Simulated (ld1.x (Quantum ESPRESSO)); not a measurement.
# Pd: generating and testing an ultrasoft potential, part 2 of 2

Do these settings give a usable potential? It is generated, then checked for transferability, scattering, ghosts and hardness.

ld1.x (Quantum ESPRESSO) 7.5; PBE, scalar-relativistic. The steps go on from the part before.

## (3) Transferability test

The input, Pd.test.in:

```
 &input
   title='Pd', zed=46., rel=1, dft='PBE', iswitch=2,
   config='[Kr] 4d9 5s0 5p0'
 /
 &test
   file_pseudo='Pd.UPF', nconf=8,
   configts(1)='4d9 5s0 5p0',
   configts(2)='4d10 5s0 5p0',
   configts(3)='4d8 5s0 5p0',
   configts(4)='4d7 5s0 5p0',
   configts(5)='4d8 5s1 5p0',
   configts(6)='4d6 5s0 5p0',
   configts(7)='4d9 5s0 5p1',
   configts(8)='4d9 5s1 5p0'
 /
```

Started as:

```sh
ld1.x < Pd.test.in > Pd.test.out
```

Pd.test.out, the pseudopotential blocks, each with the warnings that came before it:

```text
     Warning: n=1, l=0 expected 0 nodes, found 1
     ---------------------- Testing the pseudopotential ----------------------

     Pd
     scalar relativistic calculation

     atomic number is 46.00   valence charge is 10.00
     dft =PBE   lsd =0 sic =0 latt =0  beta=0.20 tr2=1.0E-14
     mesh =1235 r(mesh) =  99.12271 xmin = -7.00 dx = 0.01250

     n l     nl             e AE (Ry)        e PS (Ry)    De AE-PS (Ry)
     3 2     4D   1( 9.00)       -1.07411       -1.07411        0.00000
     1 0     5S   1( 0.00)       -0.81158       -0.81158        0.00000
     2 1     5P   1( 0.00)       -0.45944       -0.45944        0.00000

     eps = 8.6E-18  iter =  4

     Etot =  -10091.118567 Ry,   -5045.559283 Ha, -137296.662487 eV
     Etotps =  -112.844253 Ry,     -56.422126 Ha,   -1535.324270 eV

     Ekin =      56.982801 Ry,      28.491401 Ha,     775.290509 eV
     Encl =    -158.483978 Ry,     -79.241989 Ha,   -2156.284367 eV
     Ehrt =      50.493283 Ry,      25.246642 Ha,     686.996115 eV
     Ecxc =     -68.522340 Ry,     -34.261170 Ha,    -932.293928 eV
     (Ecc =     -54.059878 Ry,     -27.029939 Ha,    -735.522109 eV)
     Epseu=       6.685981 Ry,       3.342990 Ha,      90.967401 eV

     ---------------------- End of pseudopotential test ----------------------

     ---------------------- Testing the pseudopotential ----------------------

     Pd
     scalar relativistic calculation

     atomic number is 46.00   valence charge is 10.00
     dft =PBE   lsd =0 sic =0 latt =0  beta=0.20 tr2=1.0E-14
     mesh =1235 r(mesh) =  99.12271 xmin = -7.00 dx = 0.01250

     n l     nl             e AE (Ry)        e PS (Ry)    De AE-PS (Ry)
     3 2     4D   1(10.00)       -0.29749       -0.29600       -0.00149
     1 0     5S   1( 0.00)       -0.24415       -0.24415        0.00000
     2 1     5P   1( 0.00)       -0.02302       -0.02360        0.00058

     eps = 1.0E-16  iter =  9

     Etot =  -10091.788518 Ry,   -5045.894259 Ha, -137305.777636 eV
     Etotps =  -113.512863 Ry,     -56.756431 Ha,   -1544.421173 eV
     dEtot_ae =      -0.669951 Ry
     dEtot_ps =      -0.668610 Ry,   Delta E=      -0.001341 Ry

     Ekin =      58.067735 Ry,      29.033868 Ha,     790.051788 eV
     Encl =    -167.093349 Ry,     -83.546675 Ha,   -2273.420830 eV
     Ehrt =      58.043505 Ry,      29.021753 Ha,     789.722118 eV
     Ecxc =     -69.225459 Ry,     -34.612729 Ha,    -941.860350 eV
     (Ecc =     -54.059878 Ry,     -27.029939 Ha,    -735.522109 eV)
     Epseu=       6.694705 Ry,       3.347352 Ha,      91.086100 eV

     ---------------------- End of pseudopotential test ----------------------

     ---------------------- Testing the pseudopotential ----------------------

     Pd
     scalar relativistic calculation

     atomic number is 46.00   valence charge is 10.00
     dft =PBE   lsd =0 sic =0 latt =0  beta=0.20 tr2=1.0E-14
     mesh =1235 r(mesh) =  99.12271 xmin = -7.00 dx = 0.01250

     n l     nl             e AE (Ry)        e PS (Ry)    De AE-PS (Ry)
     3 2     4D   1( 8.00)       -2.00839       -2.01958        0.01119  !
     1 0     5S   1( 0.00)       -1.48819       -1.48819        0.00000
     2 1     5P   1( 0.00)       -1.03472       -1.03630        0.00158

     eps = 2.0E-15  iter = 10

     Etot =  -10089.588436 Ry,   -5044.794218 Ha, -137275.843995 eV
     Etotps =  -111.309422 Ry,     -55.654711 Ha,   -1514.441839 eV
     dEtot_ae =       1.530131 Ry
     dEtot_ps =       1.534830 Ry,   Delta E=      -0.004699 Ry

     Ekin =      54.856813 Ry,      27.428407 Ha,     746.364967 eV
     Encl =    -147.472442 Ry,     -73.736221 Ha,   -2006.464792 eV
     Ehrt =      42.266670 Ry,      21.133335 Ha,     575.067339 eV
     Ecxc =     -67.552009 Ry,     -33.776005 Ha,    -919.091910 eV
     (Ecc =     -54.059878 Ry,     -27.029939 Ha,    -735.522109 eV)
     Epseu=       6.591546 Ry,       3.295773 Ha,      89.682557 eV

     ---------------------- End of pseudopotential test ----------------------

     Warning: n=2, l=1 expected 0 nodes, found 1
     ---------------------- Testing the pseudopotential ----------------------

     Pd
     scalar relativistic calculation

     atomic number is 46.00   valence charge is 10.00
     dft =PBE   lsd =0 sic =0 latt =0  beta=0.20 tr2=1.0E-14
     mesh =1235 r(mesh) =  99.12271 xmin = -7.00 dx = 0.01250

     n l     nl             e AE (Ry)        e PS (Ry)    De AE-PS (Ry)
     3 2     4D   1( 7.00)       -3.06040       -3.09592        0.03552  !
     1 0     5S   1( 0.00)       -2.24747       -2.24747        0.00000
     2 1     5P   1( 0.00)       -1.70442       -1.70442        0.00000

     eps = 1.2E-15  iter = 10

     Etot =  -10087.063043 Ry,   -5043.531521 Ha, -137241.484272 eV
     Etotps =  -108.761599 Ry,     -54.380799 Ha,   -1479.776933 eV
     dEtot_ae =       4.055524 Ry
     dEtot_ps =       4.082654 Ry,   Delta E=      -0.027130 Ry

     Ekin =      51.658509 Ry,      25.829254 Ha,     702.849819 eV
     Encl =    -134.435133 Ry,     -67.217567 Ha,   -1829.083171 eV
     Ehrt =      33.993472 Ry,      16.996736 Ha,     462.504744 eV
     Ecxc =     -66.360891 Ry,     -33.180446 Ha,    -902.885925 eV
     (Ecc =     -54.059878 Ry,     -27.029939 Ha,    -735.522109 eV)
     Epseu=       6.382446 Ry,       3.191223 Ha,      86.837599 eV

     ---------------------- End of pseudopotential test ----------------------

     BEWARE! Errors in PS-KS equations
     ---------------------- Testing the pseudopotential ----------------------

     Pd
     scalar relativistic calculation

     atomic number is 46.00   valence charge is 10.00
     dft =PBE   lsd =0 sic =0 latt =0  beta=0.20 tr2=1.0E-14
     mesh =1235 r(mesh) =  99.12271 xmin = -7.00 dx = 0.01250

     n l     nl             e AE (Ry)        e PS (Ry)    De AE-PS (Ry)
     3 2     4D   1( 8.00)       -1.32086       -2.01958        0.69872  !
     1 0     5S   1( 1.00)       -0.91525       -0.91525        0.00000
     2 1     5P   1( 0.00)       -0.53025       -0.53025        0.00000

     eps = 8.3E-15  iter = 13

     Etot =  -10090.785992 Ry,   -5045.392996 Ha, -137292.137578 eV
     Etotps =  -112.224670 Ry,     -56.112335 Ha,   -1526.894421 eV
     dEtot_ae =       0.332575 Ry
     dEtot_ps =       0.619582 Ry,   Delta E=      -0.287008 Ry

     Ekin =      53.941566 Ry,      26.970783 Ha,     733.912394 eV
     Encl =    -147.472443 Ry,     -73.736222 Ha,   -2006.464807 eV
     Ehrt =      42.266670 Ry,      21.133335 Ha,     575.067345 eV
     Ecxc =     -67.552010 Ry,     -33.776005 Ha,    -919.091912 eV
     (Ecc =     -54.059878 Ry,     -27.029939 Ha,    -735.522109 eV)
     Epseu=       6.591546 Ry,       3.295773 Ha,      89.682558 eV

     ---------------------- End of pseudopotential test ----------------------

     ---------------------- Testing the pseudopotential ----------------------

     Pd
     scalar relativistic calculation

     atomic number is 46.00   valence charge is 10.00
     dft =PBE   lsd =0 sic =0 latt =0  beta=0.20 tr2=1.0E-14
     mesh =1235 r(mesh) =  99.12271 xmin = -7.00 dx = 0.01250

     n l     nl             e AE (Ry)        e PS (Ry)    De AE-PS (Ry)
     3 2     4D   1( 6.00)       -4.20893       -4.28325        0.07432  !
     1 0     5S   1( 0.00)       -3.07584       -3.07584        0.00000
     2 1     5P   1( 0.00)       -2.45090       -2.45090        0.00000

     eps = 2.0E-16  iter =  7

     Etot =  -10083.436205 Ry,   -5041.718103 Ha, -137192.138636 eV
     Etotps =  -105.080619 Ry,     -52.540309 Ha,   -1429.694649 eV
     dEtot_ae =       7.682361 Ry
     dEtot_ps =       7.763634 Ry,   Delta E=      -0.081273 Ry

     Ekin =      47.383151 Ry,      23.691576 Ha,     644.680616 eV
     Encl =    -119.595271 Ry,     -59.797636 Ha,   -1627.176556 eV
     Ehrt =      26.076834 Ry,      13.038417 Ha,     354.793395 eV
     Ecxc =     -64.981446 Ry,     -32.490723 Ha,    -884.117618 eV
     (Ecc =     -54.059878 Ry,     -27.029939 Ha,    -735.522109 eV)
     Epseu=       6.036114 Ry,       3.018057 Ha,      82.125514 eV

     ---------------------- End of pseudopotential test ----------------------

     ---------------------- Testing the pseudopotential ----------------------

     Pd
     scalar relativistic calculation

     atomic number is 46.00   valence charge is 10.00
     dft =PBE   lsd =0 sic =0 latt =0  beta=0.20 tr2=1.0E-14
     mesh =1235 r(mesh) =  99.12271 xmin = -7.00 dx = 0.01250

     n l     nl             e AE (Ry)        e PS (Ry)    De AE-PS (Ry)
     3 2     4D   1( 9.00)       -0.62724       -0.62767        0.00043
     1 0     5S   1( 0.00)       -0.41275       -0.41275        0.00000
     2 1     5P   1( 1.00)       -0.12492       -0.12476       -0.00016

     eps = 6.9E-15  iter =  9

     Etot =  -10091.403492 Ry,   -5045.701746 Ha, -137300.539090 eV
     Etotps =  -113.129100 Ry,     -56.564550 Ha,   -1539.199817 eV
     dEtot_ae =      -0.284925 Ry
     dEtot_ps =      -0.284847 Ry,   Delta E=      -0.000078 Ry

     Ekin =      56.792328 Ry,      28.396164 Ha,     772.698984 eV
     Encl =    -162.992001 Ry,     -81.496001 Ha,   -2217.619153 eV
     Ehrt =      54.735320 Ry,      27.367660 Ha,     744.711961 eV
     Ecxc =     -68.751953 Ry,     -34.375976 Ha,    -935.417968 eV
     (Ecc =     -54.059878 Ry,     -27.029939 Ha,    -735.522109 eV)
     Epseu=       7.087207 Ry,       3.543603 Ha,      96.426359 eV

     ---------------------- End of pseudopotential test ----------------------

     BEWARE! Errors in PS-KS equations
     ---------------------- Testing the pseudopotential ----------------------

     Pd
     scalar relativistic calculation

     atomic number is 46.00   valence charge is 10.00
     dft =PBE   lsd =0 sic =0 latt =0  beta=0.20 tr2=1.0E-14
     mesh =1235 r(mesh) =  99.12271 xmin = -7.00 dx = 0.01250

     n l     nl             e AE (Ry)        e PS (Ry)    De AE-PS (Ry)
     3 2     4D   1( 9.00)       -0.49149       -1.07411        0.58262  !
     1 0     5S   1( 1.00)       -0.32005       -0.32005        0.00000
     2 1     5P   1( 0.00)       -0.05823       -0.07200        0.01377  !

     eps = 1.2E-15  iter = 18

     Etot =  -10091.678207 Ry,   -5045.839103 Ha, -137304.276774 eV
     Etotps =  -113.164299 Ry,     -56.582149 Ha,   -1539.678722 eV
     dEtot_ae =      -0.559640 Ry
     dEtot_ps =      -0.320046 Ry,   Delta E=      -0.239593 Ry

     Ekin =      56.662755 Ry,      28.331378 Ha,     770.936060 eV
     Encl =    -158.483978 Ry,     -79.241989 Ha,   -2156.284372 eV
     Ehrt =      50.493283 Ry,      25.246642 Ha,     686.996117 eV
     Ecxc =     -68.522340 Ry,     -34.261170 Ha,    -932.293929 eV
     (Ecc =     -54.059878 Ry,     -27.029939 Ha,    -735.522109 eV)
     Epseu=       6.685981 Ry,       3.342990 Ha,      90.967402 eV

     ---------------------- End of pseudopotential test ----------------------
```

2 tests gave no usable energy difference (4d8 5s1 5p0; 4d9 5s1 5p0).

Energies count from the reference configuration 4d9 5s0 5p0; the error is all-electron less pseudo. A star marks tests that logged a warning. The frozen-core shift comes from a second all-electron run, not shown, with the core orbitals held at their reference shape; it is that run's ΔE less the relaxed one.

| valence configuration | charge | ΔE all-electron (eV) | error AE − PS (meV) | frozen-core shift (meV) |
| --- | --- | --- | --- | --- |
| 4d10 5s0 5p0 | 0 | -9.115 | -18 | +20 |
| 4d8 5s0 5p0 | +2 | 20.818 | -64 | +62 |
| 4d7 5s0 5p0 * | +3 | 55.178 | -369 | +371 |
| 4d6 5s0 5p0 | +4 | 104.524 | -1106 | +1129 |
| 4d9 5s0 5p1 | 0 | -3.877 | -1.1 | -0.5 |

## (4) Logarithmic derivatives

Taken from the files of the generation run. The phase is arctan(r·u′/u) with u = r·R, unwrapped, with energies in Ry. A pole is an energy at which the radial function vanishes at the test radius. The pseudo phase is shifted by a multiple of π to meet the all-electron one at the reference energy. Levels narrower than the energy grid can be missing from the poles. Left out: s, where the overlap operator is not positive , so their phases aren't trusted. The last column is the largest difference on the grid between −1 and +1 Ry.

| channel | radius (bohr) | reference (Ry) | poles AE | poles PS | window around the reference with phases within 0.05 rad (Ry) | largest difference near zero (rad) |
| --- | --- | --- | --- | --- | --- | --- |
| p | 3.87 | -0.46 | 0.20, 3.77 | 0.20, 3.21 | below 1.4 | 0.001 |
| d | 3.87 | -1.07 | -1.05, 1.46 | -1.05, 1.46 | the whole range | 0.000 |

Phases (rad) along the scan:

| E (Ry) | p AE | p PS | d AE | d PS |
| --- | --- | --- | --- | --- |
| -3.00 | 1.402 | 1.402 | 1.413 | 1.413 |
| -2.52 | 1.381 | 1.381 | 1.396 | 1.396 |
| -2.04 | 1.349 | 1.349 | 1.372 | 1.372 |
| -1.56 | 1.294 | 1.293 | 1.330 | 1.330 |
| -1.08 | 1.158 | 1.158 | -1.112 | -1.112 |
| -0.60 | 0.270 | 0.270 | -1.901 | -1.901 |
| -0.12 | -1.397 | -1.397 | -2.198 | -2.198 |
| 0.36 | -1.621 | -1.621 | -3.768 | -3.768 |
| 0.84 | -1.754 | -1.755 | -4.515 | -4.515 |
| 1.32 | -1.996 | -2.015 | -4.683 | -4.683 |
| 1.80 | -3.405 | -3.679 | -4.776 | -4.776 |
| 2.28 | -4.408 | -4.484 | -4.876 | -4.876 |
| 2.76 | -4.585 | -4.637 | -5.098 | -5.099 |
| 3.24 | -4.660 | -4.717 | -6.648 | -6.652 |
| 3.72 | -4.708 | -4.790 | -7.581 | -7.582 |
| 4.20 | -4.747 | -4.914 | -7.734 | -7.734 |
| 4.68 | -4.789 | -5.572 | -7.800 | -7.800 |

## (5) Cutoff and ghost test in a Bessel basis

This step uses the generator's waves and projectors in a separate script. Basis: spherical Bessel functions vanishing at 20 bohr, q² up to the cutoff; potential fixed at the reference.

No cutoffs are read. The overlap operator is not positive in s (lowest eigenvalue -0.152), so the test is not defined there. Ghost test: ghost state, bound below the all-electron valence or empty levels of the same l: p at -11186.5 eV (s not tested).

## (6) What came out

The summary covers parts 1 to 2.

| quantity | value |
| --- | --- |
| cutoffs | not determined |
| bound ghosts | p at -11186.51 eV |
| largest test error (AE − PS) | -1106 meV, for 4d6 5s0 5p0 (2 tests unsolved) |
| largest phase difference near zero energy, channels read | 0.001 rad |
| lowest eigenvalue of the overlap (Bessel basis) | -0.152 (s) |
| density cutoff estimated by the generator | 389 Ry |

A bound ghost (p) makes it unfit for use: electrons can fall into a state that the atom doesn't have. The overlap operator is not positive definite in s, so a plane-wave run would break down once the basis is large enough. The worst unpolarised test, 4d6 5s0 5p0, is off by 1106 meV on 104.5 eV; by total energies transferability rates as poor. That test lies far up in energy; among those under 40 eV, nearer to bonding, the largest error is 64 meV. Freezing the core accounts for most of it. Of the tests 2 gave no usable energy difference, which is a warning in itself. No cutoffs are read. Near zero energy the phases of the channels with partial waves that could be evaluated agree within 0.001 rad. These are tests on the free atom; a crystal test is still owed.

Run time: the calculation behind this took 4.4 s of wall time on one thread of Intel Xeon 6975P-C. The machine was shared with other jobs, which can slow a run.
